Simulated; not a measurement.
# 64-atom supercell of rocksalt NaF

Aim: the perfect cell at several levels of theory (PBEsol, HSE06 and r²SCAN), as the reference that defects and stacks are counted from.

All numbers are computed with an electronic-structure code (PAW, plane waves).

### 1 Starting point

64 atoms (32 F, 32 Na); a = 9.260 Å, b = 9.260 Å, c = 9.260 Å, α = 90.00°, β = 90.00°, γ = 90.00°.

Steps to follow: (2) PBEsol cell relaxation at the single k point (½, ½, ½), on 7 threads; (3) HSE06 single point at the Γ point alone, on 7 threads; (4) r²SCAN single point at the Γ point alone, on 7 threads.

### 2 Relaxing cell and atoms with PBEsol

File in.yaml:

```yaml
crystal:
  lattice:
    - [9.260000, 0.000000, 0.000000]
    - [0.000000, 9.260000, 0.000000]
    - [0.000000, 0.000000, 9.260000]
  atoms:
    - { symbol: F, position: [0.250000, 0.000000, 0.000000] }
    - { symbol: F, position: [0.250000, 0.000000, 0.500000] }
    - { symbol: F, position: [0.250000, 0.500000, 0.000000] }
    - { symbol: F, position: [0.250000, 0.500000, 0.500000] }
    - { symbol: F, position: [0.750000, 0.000000, 0.000000] }
    - { symbol: F, position: [0.750000, 0.000000, 0.500000] }
    - { symbol: F, position: [0.750000, 0.500000, 0.000000] }
    - { symbol: F, position: [0.750000, 0.500000, 0.500000] }
    - { symbol: F, position: [0.000000, 0.250000, 0.000000] }
    - { symbol: F, position: [0.000000, 0.250000, 0.500000] }
    - { symbol: F, position: [0.000000, 0.750000, 0.000000] }
    - { symbol: F, position: [0.000000, 0.750000, 0.500000] }
    - { symbol: F, position: [0.500000, 0.250000, 0.000000] }
    - { symbol: F, position: [0.500000, 0.250000, 0.500000] }
    - { symbol: F, position: [0.500000, 0.750000, 0.000000] }
    - { symbol: F, position: [0.500000, 0.750000, 0.500000] }
    - { symbol: F, position: [0.000000, 0.000000, 0.250000] }
    - { symbol: F, position: [0.000000, 0.000000, 0.750000] }
    - { symbol: F, position: [0.000000, 0.500000, 0.250000] }
    - { symbol: F, position: [0.000000, 0.500000, 0.750000] }
    - { symbol: F, position: [0.500000, 0.000000, 0.250000] }
    - { symbol: F, position: [0.500000, 0.000000, 0.750000] }
    - { symbol: F, position: [0.500000, 0.500000, 0.250000] }
    - { symbol: F, position: [0.500000, 0.500000, 0.750000] }
    - { symbol: F, position: [0.250000, 0.250000, 0.250000] }
    - { symbol: F, position: [0.250000, 0.250000, 0.750000] }
    - { symbol: F, position: [0.250000, 0.750000, 0.250000] }
    - { symbol: F, position: [0.250000, 0.750000, 0.750000] }
    - { symbol: F, position: [0.750000, 0.250000, 0.250000] }
    - { symbol: F, position: [0.750000, 0.250000, 0.750000] }
    - { symbol: F, position: [0.750000, 0.750000, 0.250000] }
    - { symbol: F, position: [0.750000, 0.750000, 0.750000] }
    - { symbol: Na, position: [0.000000, 0.000000, 0.000000] }
    - { symbol: Na, position: [0.000000, 0.000000, 0.500000] }
    - { symbol: Na, position: [0.000000, 0.500000, 0.000000] }
    - { symbol: Na, position: [0.000000, 0.500000, 0.500000] }
    - { symbol: Na, position: [0.500000, 0.000000, 0.000000] }
    - { symbol: Na, position: [0.500000, 0.000000, 0.500000] }
    - { symbol: Na, position: [0.500000, 0.500000, 0.000000] }
    - { symbol: Na, position: [0.500000, 0.500000, 0.500000] }
    - { symbol: Na, position: [0.250000, 0.250000, 0.000000] }
    - { symbol: Na, position: [0.250000, 0.250000, 0.500000] }
    - { symbol: Na, position: [0.250000, 0.750000, 0.000000] }
    - { symbol: Na, position: [0.250000, 0.750000, 0.500000] }
    - { symbol: Na, position: [0.750000, 0.250000, 0.000000] }
    - { symbol: Na, position: [0.750000, 0.250000, 0.500000] }
    - { symbol: Na, position: [0.750000, 0.750000, 0.000000] }
    - { symbol: Na, position: [0.750000, 0.750000, 0.500000] }
    - { symbol: Na, position: [0.250000, 0.000000, 0.250000] }
    - { symbol: Na, position: [0.250000, 0.000000, 0.750000] }
    - { symbol: Na, position: [0.250000, 0.500000, 0.250000] }
    - { symbol: Na, position: [0.250000, 0.500000, 0.750000] }
    - { symbol: Na, position: [0.750000, 0.000000, 0.250000] }
    - { symbol: Na, position: [0.750000, 0.000000, 0.750000] }
    - { symbol: Na, position: [0.750000, 0.500000, 0.250000] }
    - { symbol: Na, position: [0.750000, 0.500000, 0.750000] }
    - { symbol: Na, position: [0.000000, 0.250000, 0.250000] }
    - { symbol: Na, position: [0.000000, 0.250000, 0.750000] }
    - { symbol: Na, position: [0.000000, 0.750000, 0.250000] }
    - { symbol: Na, position: [0.000000, 0.750000, 0.750000] }
    - { symbol: Na, position: [0.500000, 0.250000, 0.250000] }
    - { symbol: Na, position: [0.500000, 0.250000, 0.750000] }
    - { symbol: Na, position: [0.500000, 0.750000, 0.250000] }
    - { symbol: Na, position: [0.500000, 0.750000, 0.750000] }
kpoints:
  mp_grid: { grid: [1, 1, 1], shift: [0.5, 0.5, 0.5] }
hamiltonian:
  xc: pbesol
scf:
  occupations: { method: fermi_dirac, width: 0.01 }
relax:
  f_tol: 0.03
  max_steps: 80
  escape_saddle: false
  adjacent_minimum: "off"
  cell: { fix: [shape] }
output:
  forces: true
  eigenvalues: true
  populations: true
```

Log:

```text
Pseudopotentials: kind: paw
Functional definition: PBEsol
  exchange = pbesol_x
  correlation = pbesol_c
Crystal: 64 atoms, lattice volume = 794.023 Å³
Basis set: ecut = 420 eV, 15515 PW (Γ), exchange–correlation on 128×128×128 points (8 copies of the dense FFT grid, shifted against one another)
Bands: 320, of which v1, the nominal top of the filled ones, is band 256 counted from 1 (255 counted from 0)
Symmetry: 1536 space group operations
Space group: Fm-3m (ITA 225), of the structure as read, at distance tolerance 9.3e-5 Å
k-points: 1
Non-local potential: F, projectors of the file, l = 0: 2, l = 1: 2, l = 2: 1
Non-local potential: Na, projectors of the file, l = 0: 3, l = 1: 2, l = 2: 1
PAW form: soft (Blöchl's): semilocal exchange-correlation on the pseudo side does not see the compensation charge
PAW frozen core: F, regenerated for the run's functional, and the local potential with it (the file was generated under x = pbe(κ = 0.804, μ = 0.2195149727645171), c = pbe(β = 0.06672455060314922))
PAW frozen core: Na, regenerated for the run's functional, and the local potential with it (the file was generated under x = pbe(κ = 0.804, μ = 0.2195149727645171), c = pbe(β = 0.06672455060314922))
PAW one-centre angular grid: F, 110 points (default); XC on 64 Gauss nodes
PAW one-centre angular grid: Na, 110 points (default); XC on 64 Gauss nodes
Initial density: superposition of atomic densities (neutral atoms: chi_scale 0, normalization atom), corrected by the library's trained network
Initial wavefunctions: pseudopotential atomic-orbital guess
Functional: x = pbesol(κ = 0.804, μ = 0.12345679012345678), c = pbesol(β = 0.046)
SCF iter   1: F=—  HF=-72925.817243 eV  |F-HF|=—  |Δ(HF+E_count)|=         —  Δρ=1.24e-2  dr2=7.38e-1  ethr=1.77e-3  ⟨swp⟩=6.0  Hψ=1314  notcnv=0
preconditioner: auto → Resta (q_TF=auto, 2.536 Å⁻¹)  ε∞=2.5  [insulator: Δε(μ)=8.060 eV  Ē_g=22.966 eV  σ=0.010 eV  W_gap=1.00  n_scr=202 (ndim 8)  ℏωp=27.9 eV  f_vac=0.116  D(μ)=0.00/eV (n_scr^D=0)  ε∞_Penn≈2.5]
SCF iter   2: F=—  HF=-72925.593495 eV  |F-HF|=—  |Δ(HF+E_count)|=   2.24e-1  Δρ=2.68e-3  dr2=2.15e-2  ethr=1.44e-4  ⟨swp⟩=2.0  Hψ=472  notcnv=0  defer=56
SCF iter   3: F=—  HF=-72925.587143 eV  |F-HF|=—  |Δ(HF+E_count)|=   6.35e-3  Δρ=5.39e-4  dr2=1.44e-3  ethr=4.20e-6  ⟨swp⟩=2.0  Hψ=392  notcnv=0  defer=56
SCF iter   4: F=—  HF=-72925.587524 eV  |F-HF|=—  |Δ(HF+E_count)|=   3.81e-4  Δρ=1.55e-4  dr2=1.31e-4  ethr=2.80e-7  ⟨swp⟩=3.0  Hψ=584  notcnv=0  defer=56
SCF iter   5: F=—  HF=-72925.587497 eV  |F-HF|=—  |Δ(HF+E_count)|=   2.67e-5  Δρ=1.64e-5  dr2=1.49e-6  ethr=2.56e-8  ⟨swp⟩=2.0  Hψ=320  notcnv=0  defer=56
SCF iter   6: F=—  HF=-72925.567201 eV  |F-HF|=—  |Δ(HF+E_count)|=   2.03e-2  Δρ=6.41e-5  dr2=1.59e-5  ethr=1.95e-11  ⟨swp⟩=9.0  Hψ=1516  notcnv=0
SCF iter   7: F=—  HF=-72925.567201 eV  |F-HF|=—  |Δ(HF+E_count)|=   5.39e-8  Δρ=3.43e-5  dr2=4.41e-6  ethr=2.90e-10  ⟨swp⟩=2.0  Hψ=520  notcnv=0
SCF iter   8: F=—  HF=-72925.567202 eV  |F-HF|=—  |Δ(HF+E_count)|=   1.02e-6  Δρ=1.11e-5  dr2=4.94e-7  ethr=2.90e-10  ⟨swp⟩=2.0  Hψ=512  notcnv=0
SCF iter   9: F=-72925.567202 eV  HF=-72925.567202 eV  |F-HF|=3.06e-10  |Δ(HF+E_count)|=   8.45e-9  Δρ=4.66e-7  dr2=7.84e-10  ethr=1.95e-11  ⟨swp⟩=5.0  Hψ=1020  notcnv=0
SCF 1 converged in 9 iterations: F = -72925.567202 eV  dr2 = 7.84e-10
relax step   1: F+E_penalty+E_count = -72925.56720175 eV  Δ(F+E_penalty+E_count) = +0.000e0 eV  max|allowed force component| = 4.039e-25 eV/Å  Δτ_max = 0.0000 Å  P = -0.059 GPa  Ω = 794.023 Å³  fix = [alpha, beta, gamma, b/a, c/a]  (9 SCF iters, dr2 threshold 1.00e-7 eV, accepted)
Crystal: 64 atoms, lattice volume = 793.661 Å³
Initial density: handed on by an earlier stage of this run
Initial wavefunctions: those handed on with the density
iter 1 solved again at ethr=8.26e-9 eV; its pass at ethr=3.10e-3 eV (dr2=4.23e-5 eV) is discarded
SCF iter   1: F=—  HF=-72925.590022 eV  |F-HF|=—  |Δ(HF+E_count)|=         —  Δρ=9.75e-5  dr2=5.62e-5  ethr=8.26e-9  ⟨swp⟩=3.0  Hψ=1184  notcnv=0
preconditioner: auto → Resta (q_TF=auto, 2.536 Å⁻¹)  ε∞=2.5  [insulator: Δε(μ)=8.199 eV  Ē_g=23.058 eV  σ=0.010 eV  W_gap=1.00  n_scr=202 (ndim 8)  ℏωp=27.9 eV  f_vac=0.114  D(μ)=0.00/eV (n_scr^D=0)  ε∞_Penn≈2.5]
SCF iter   2: F=—  HF=-72925.568558 eV  |F-HF|=—  |Δ(HF+E_count)|=   2.15e-2  Δρ=7.85e-5  dr2=2.09e-5  ethr=8.26e-9  ⟨swp⟩=2.0  Hψ=640  notcnv=0
SCF iter   3: F=—  HF=-72925.568553 eV  |F-HF|=—  |Δ(HF+E_count)|=   5.41e-6  Δρ=3.04e-5  dr2=2.55e-6  ethr=4.07e-9  ⟨swp⟩=2.0  Hψ=384  notcnv=0
SCF iter   4: F=—  HF=-72925.568553 eV  |F-HF|=—  |Δ(HF+E_count)|=   1.10e-7  Δρ=5.81e-6  dr2=2.67e-7  ethr=4.99e-10  ⟨swp⟩=2.0  Hψ=576  notcnv=0
SCF iter   5: F=—  HF=-72925.568552 eV  |F-HF|=—  |Δ(HF+E_count)|=   9.29e-8  Δρ=6.57e-6  dr2=1.82e-7  ethr=5.21e-11  ⟨swp⟩=2.0  Hψ=559  notcnv=0
SCF iter   6: F=—  HF=-72925.568552 eV  |F-HF|=—  |Δ(HF+E_count)|=   4.00e-8  Δρ=2.11e-6  dr2=1.60e-8  ethr=3.56e-11  ⟨swp⟩=2.0  Hψ=472  notcnv=0
SCF iter   7: F=-72925.568552 eV  HF=-72925.568552 eV  |F-HF|=5.82e-11  |Δ(HF+E_count)|=   5.01e-9  Δρ=2.28e-7  dr2=1.61e-10  ethr=1.68e-12  ⟨swp⟩=3.0  Hψ=836  notcnv=0
SCF 2 converged in 7 iterations: F = -72925.568552 eV  dr2 = 1.61e-10
relax step   2: F+E_penalty+E_count = -72925.56855245 eV  Δ(F+E_penalty+E_count) = -1.351e-3 eV  max|allowed force component| = 2.246e-27 eV/Å  Δτ_max = 0.0000 Å  P = -0.033 GPa  Ω = 793.661 Å³  energy of the carried Pulay correction = +1.247e-3 eV  fix = [alpha, beta, gamma, b/a, c/a]  (7 SCF iters, dr2 threshold 8.61e-9 eV, accepted)
Initial wavefunctions: pseudopotential atomic-orbital guess (no wavefunctions were taken with the density)
iter 1 solved again at ethr=2.27e-8 eV; its pass at ethr=3.10e-3 eV (dr2=1.16e-4 eV) is discarded
SCF iter   1: F=—  HF=-72925.588760 eV  |F-HF|=—  |Δ(HF+E_count)|=         —  Δρ=6.33e-5  dr2=1.59e-5  ethr=2.27e-8  ⟨swp⟩=3.0  Hψ=1994  notcnv=0
preconditioner: auto → Resta (q_TF=auto, 2.536 Å⁻¹)  ε∞=2.5  [insulator: Δε(μ)=8.200 eV  Ē_g=23.058 eV  σ=0.010 eV  W_gap=1.00  n_scr=202 (ndim 8)  ℏωp=27.9 eV  f_vac=0.114  D(μ)=0.00/eV (n_scr^D=0)  ε∞_Penn≈2.5]
SCF iter   2: F=—  HF=-72925.568557 eV  |F-HF|=—  |Δ(HF+E_count)|=   2.02e-2  Δρ=6.35e-5  dr2=1.73e-5  ethr=3.10e-9  ⟨swp⟩=2.0  Hψ=640  notcnv=0
SCF iter   3: F=—  HF=-72925.568553 eV  |F-HF|=—  |Δ(HF+E_count)|=   4.33e-6  Δρ=2.93e-5  dr2=3.51e-6  ethr=3.10e-9  ⟨swp⟩=3.0  Hψ=447  notcnv=0
SCF iter   4: F=—  HF=-72925.568553 eV  |F-HF|=—  |Δ(HF+E_count)|=   5.70e-7  Δρ=1.76e-5  dr2=1.25e-6  ethr=6.85e-10  ⟨swp⟩=1.0  Hψ=320  notcnv=0
SCF iter   5: F=—  HF=-72925.568552 eV  |F-HF|=—  |Δ(HF+E_count)|=   7.60e-8  Δρ=1.14e-5  dr2=5.17e-7  ethr=2.43e-10  ⟨swp⟩=1.0  Hψ=320  notcnv=0
SCF iter   6: F=—  HF=-72925.568552 eV  |F-HF|=—  |Δ(HF+E_count)|=   7.12e-9  Δρ=9.15e-6  dr2=3.31e-7  ethr=1.01e-10  ⟨swp⟩=1.0  Hψ=320  notcnv=0
SCF iter   7: F=—  HF=-72925.568552 eV  |F-HF|=—  |Δ(HF+E_count)|=   7.19e-9  Δρ=4.30e-6  dr2=7.40e-8  ethr=6.47e-11  ⟨swp⟩=2.0  Hψ=568  notcnv=0
SCF iter   8: F=—  HF=-72925.568552 eV  |F-HF|=—  |Δ(HF+E_count)|=  5.53e-10  Δρ=2.61e-6  dr2=2.72e-8  ethr=1.44e-11  ⟨swp⟩=1.0  Hψ=320  notcnv=0
SCF iter   9: F=—  HF=-72925.568552 eV  |F-HF|=—  |Δ(HF+E_count)|=  4.37e-11  Δρ=6.58e-7  dr2=1.78e-9  ethr=5.31e-12  ⟨swp⟩=3.0  Hψ=576  notcnv=0
SCF iter  10: F=-72925.568552 eV  HF=-72925.568552 eV  |F-HF|=2.91e-11  |Δ(HF+E_count)|=  8.73e-11  Δρ=1.65e-8  dr2=7.11e-13  ethr=1.00e-12  ⟨swp⟩=3.0  Hψ=836  notcnv=0
SCF 3 converged in 10 iterations: F = -72925.568552 eV  dr2 = 7.11e-13
relax step   3: F+E_penalty+E_count = -72925.56855245 eV  Δ(F+E_penalty+E_count) = +0.000e0 eV  max|allowed force component| = 5.388e-28 eV/Å  Δτ_max = 0.0000 Å  P = -0.036 GPa  Ω = 793.661 Å³  fix = [alpha, beta, gamma, b/a, c/a]  stress off target by 3.64e-2 GPa on what of the cell is left free  SCF on the basis re-selected at this cell (its energy is not comparable with the rows above)  (10 SCF [...]
SCF converged after 10 iterations
Free energy (F): -72925.568552 eV
Harris-Foulkes:  -72925.568552 eV  (|F-HF|=2.91e-11)
Internal energy: -72925.568552 eV  (E = F + TS)
E sigma→0 (E₀):  -72925.568552 eV
Fermi energy:    4.920087 eV
--- Per-component energies (eV) ---
  E_band       = -7446.191064
  E_kinetic    = 10511.437040
  E_local      = -54059.571495  (includes V_loc(G=0)·N_el)
  E_nonlocal   = 6073.902689
  E_hartree    = 19126.436027
  E_xc         = -3779.162829
  E_vxc        = -4878.772315  (∫ρ·V_xc dr)
  E_paw        = -14304.438119  (= ΣΔE_a)
  E_vpaw       = -3346.122272  (= ΣTr[D̂ρ^β])
  E_aug_tail   = 0.063296  (compensation charges beyond the density's cutoff)
  E_ewald      = -36497.343528
  E_core_change = 3.108365  (= ΣΔE_core)
  E_smearing   = -0.000000  (= −TS)
  E_closure    = -0.000000  (closes the sum)
  Σ components = -72925.568552   (vs F -72925.568552, Δ=0.00e0)
--- Forces (eV/Å), atoms counted from 1 ---
  atom   1  F      0.00000000    -0.00000000     0.00000000
  atom   2  F      0.00000000    -0.00000000    -0.00000000
  atom   3  F      0.00000000     0.00000000    -0.00000000
  atom   4  F      0.00000000     0.00000000    -0.00000000
  atom   5  F     -0.00000000    -0.00000000     0.00000000
  atom   6  F     -0.00000000    -0.00000000     0.00000000
  atom   7  F     -0.00000000     0.00000000     0.00000000
  atom   8  F     -0.00000000     0.00000000    -0.00000000
  atom   9  F      0.00000000    -0.00000000    -0.00000000
  atom  10  F      0.00000000    -0.00000000     0.00000000
  atom  11  F      0.00000000     0.00000000     0.00000000
  atom  12  F      0.00000000     0.00000000     0.00000000
  atom  13  F     -0.00000000    -0.00000000     0.00000000
  atom  14  F     -0.00000000    -0.00000000    -0.00000000
  atom  15  F     -0.00000000     0.00000000     0.00000000
  atom  16  F     -0.00000000     0.00000000    -0.00000000
  atom  17  F      0.00000000    -0.00000000    -0.00000000
  atom  18  F      0.00000000    -0.00000000     0.00000000
  atom  19  F      0.00000000     0.00000000     0.00000000
  atom  20  F      0.00000000     0.00000000    -0.00000000
  atom  21  F     -0.00000000    -0.00000000     0.00000000
  atom  22  F     -0.00000000    -0.00000000     0.00000000
  atom  23  F     -0.00000000     0.00000000    -0.00000000
  atom  24  F     -0.00000000     0.00000000    -0.00000000
  atom  25  F      0.00000000    -0.00000000    -0.00000000
  atom  26  F      0.00000000    -0.00000000     0.00000000
  atom  27  F      0.00000000     0.00000000     0.00000000
  atom  28  F      0.00000000     0.00000000    -0.00000000
  atom  29  F     -0.00000000    -0.00000000     0.00000000
  atom  30  F     -0.00000000    -0.00000000     0.00000000
  atom  31  F     -0.00000000     0.00000000     0.00000000
  atom  32  F     -0.00000000     0.00000000    -0.00000000
  atom  33  Na    -0.00000000    -0.00000000    -0.00000000
  atom  34  Na    -0.00000000    -0.00000000    -0.00000000
  atom  35  Na     0.00000000    -0.00000000    -0.00000000
  atom  36  Na     0.00000000     0.00000000     0.00000000
  atom  37  Na    -0.00000000    -0.00000000    -0.00000000
  atom  38  Na    -0.00000000    -0.00000000    -0.00000000
  atom  39  Na     0.00000000     0.00000000    -0.00000000
  atom  40  Na     0.00000000     0.00000000     0.00000000
  atom  41  Na     0.00000000    -0.00000000    -0.00000000
  atom  42  Na    -0.00000000    -0.00000000     0.00000000
  atom  43  Na     0.00000000     0.00000000     0.00000000
  atom  44  Na     0.00000000     0.00000000     0.00000000
  atom  45  Na    -0.00000000    -0.00000000    -0.00000000
  atom  46  Na    -0.00000000    -0.00000000     0.00000000
  atom  47  Na    -0.00000000     0.00000000    -0.00000000
  atom  48  Na     0.00000000    -0.00000000     0.00000000
  atom  49  Na     0.00000000    -0.00000000    -0.00000000
  atom  50  Na     0.00000000    -0.00000000     0.00000000
  atom  51  Na     0.00000000     0.00000000    -0.00000000
  atom  52  Na     0.00000000     0.00000000     0.00000000
  atom  53  Na     0.00000000    -0.00000000    -0.00000000
  atom  54  Na    -0.00000000    -0.00000000    -0.00000000
  atom  55  Na     0.00000000     0.00000000    -0.00000000
  atom  56  Na     0.00000000     0.00000000    -0.00000000
  atom  57  Na    -0.00000000    -0.00000000     0.00000000
  atom  58  Na    -0.00000000    -0.00000000     0.00000000
  atom  59  Na     0.00000000     0.00000000     0.00000000
  atom  60  Na    -0.00000000     0.00000000     0.00000000
  atom  61  Na    -0.00000000    -0.00000000    -0.00000000
  atom  62  Na    -0.00000000    -0.00000000    -0.00000000
  atom  63  Na    -0.00000000     0.00000000     0.00000000
  atom  64  Na     0.00000000    -0.00000000    -0.00000000
  max |Σ_I F_I| component: 1.18e-27 eV/Å
--- Stress (GPa, compression-positive) ---
       -0.036380      -0.000000       0.000000
       -0.000000      -0.036380       0.000000
        0.000000       0.000000      -0.036380
  P = ⅓ Tr σ = -0.0364 GPa (-0.364 kbar)
--- Band table (eV) ---
  k-point 0: bands = [... 244 lower levels ..., "0.8170", "0.8170", "0.8170", "0.8170", "0.8170", "0.8170", "0.8170", "0.8170", "0.8170", "0.8170", "0.8170", "0.8170", "9.0163", "9.0163", "9.0163", "9.0163", "9.0163", "9.0163", "9.0163", "9.0163", "12.2981", "12.2981", "12.2981", "12.2981", ... 52 higher levels ...]
--- Relaxed structure (2 steps of the walk, 2 accepted, 1 SCFs on fresh bases) ---
  F+E_penalty+E_count = -72925.56855245 eV   max|allowed force component| = 5.388e-28 eV/Å   (the final SCF, on the basis selected at the relaxed cell)
  cell:  # Å, volume = 793.6607 Å³
    - [9.258592231906649, 4.243522797931415e-99, -7.518261152313743e-99]
    - [4.243522797931415e-99, 9.258592231906649, 1.300610670028246e-99]
    - [-7.518261152313743e-99, 1.300610670028246e-99, 9.258592231906649]
  atoms:
    - { symbol: F, position: [0.24999999999999997, -5.812942276609497e-38, 2.2929121718928253e-38] }
    - { symbol: F, position: [0.24999999999999997, -1.4275824571946338e-37, 0.49999999999999994] }
[... 62 atoms left out; the next input holds them all, rounded ...]
--- Löwdin populations: 64 sites ---
  site symbol       q [e]
     0      F      7.7470
     1      F      7.7470
     2      F      7.7470
     3      F      7.7470
     4      F      7.7470
     5      F      7.7470
     6      F      7.7470
     7      F      7.7470
     8      F      7.7470
     9      F      7.7470
    10      F      7.7470
    11      F      7.7470
    12      F      7.7470
    13      F      7.7470
    14      F      7.7470
    15      F      7.7470
    16      F      7.7470
    17      F      7.7470
    18      F      7.7470
    19      F      7.7470
    20      F      7.7470
    21      F      7.7470
    22      F      7.7470
    23      F      7.7470
    24      F      7.7470
    25      F      7.7470
    26      F      7.7470
    27      F      7.7470
    28      F      7.7470
    29      F      7.7470
    30      F      7.7470
    31      F      7.7470
    32     Na      8.2059
    33     Na      8.2059
    34     Na      8.2059
    35     Na      8.2059
    36     Na      8.2059
    37     Na      8.2059
    38     Na      8.2059
    39     Na      8.2059
    40     Na      8.2059
    41     Na      8.2059
    42     Na      8.2059
    43     Na      8.2059
    44     Na      8.2059
    45     Na      8.2059
    46     Na      8.2059
    47     Na      8.2059
    48     Na      8.2059
    49     Na      8.2059
    50     Na      8.2059
    51     Na      8.2059
    52     Na      8.2059
    53     Na      8.2059
    54     Na      8.2059
    55     Na      8.2059
    56     Na      8.2059
    57     Na      8.2059
    58     Na      8.2059
    59     Na      8.2059
    60     Na      8.2059
    61     Na      8.2059
    62     Na      8.2059
    63     Na      8.2059
  spilling = 0.002941 (of n_electrons = 512.000000)
```

Run time: 10 s. Hardware: 7 threads, shared host; peak memory 1.5 GiB.

Recorded steps of the relaxation (solves on a freshly chosen basis count as rows, and their energies jump a little):

```csv
accepted step,energy change (eV),largest force component (eV/Å),SCF cycles,pressure (GPa)
1,0.000,0.000,9,-0.06
2,-0.001,0.000,7,-0.03
3,-0.001,0.000,10,-0.04
```

|  | before | after | change |
| --- | --- | --- | --- |
| a (Å) | 9.260 | 9.259 | -0.02 % |
| b (Å) | 9.260 | 9.259 | -0.02 % |
| c (Å) | 9.260 | 9.259 | -0.02 % |
| volume (Å³/atom) | 12.407 | 12.401 | -0.05 % |

Bonds in the relaxed cell, counted within a distance cut:

```csv
pair,count,mean (Å),spread (Å),least,most
F–Na,192,2.315,0.000,2.315,2.315
```

Top filled level 0.817 eV, lowest empty level 9.016 eV: 8.20 eV apart at the single k point (½, ½, ½).

[end of part 1 of 3]
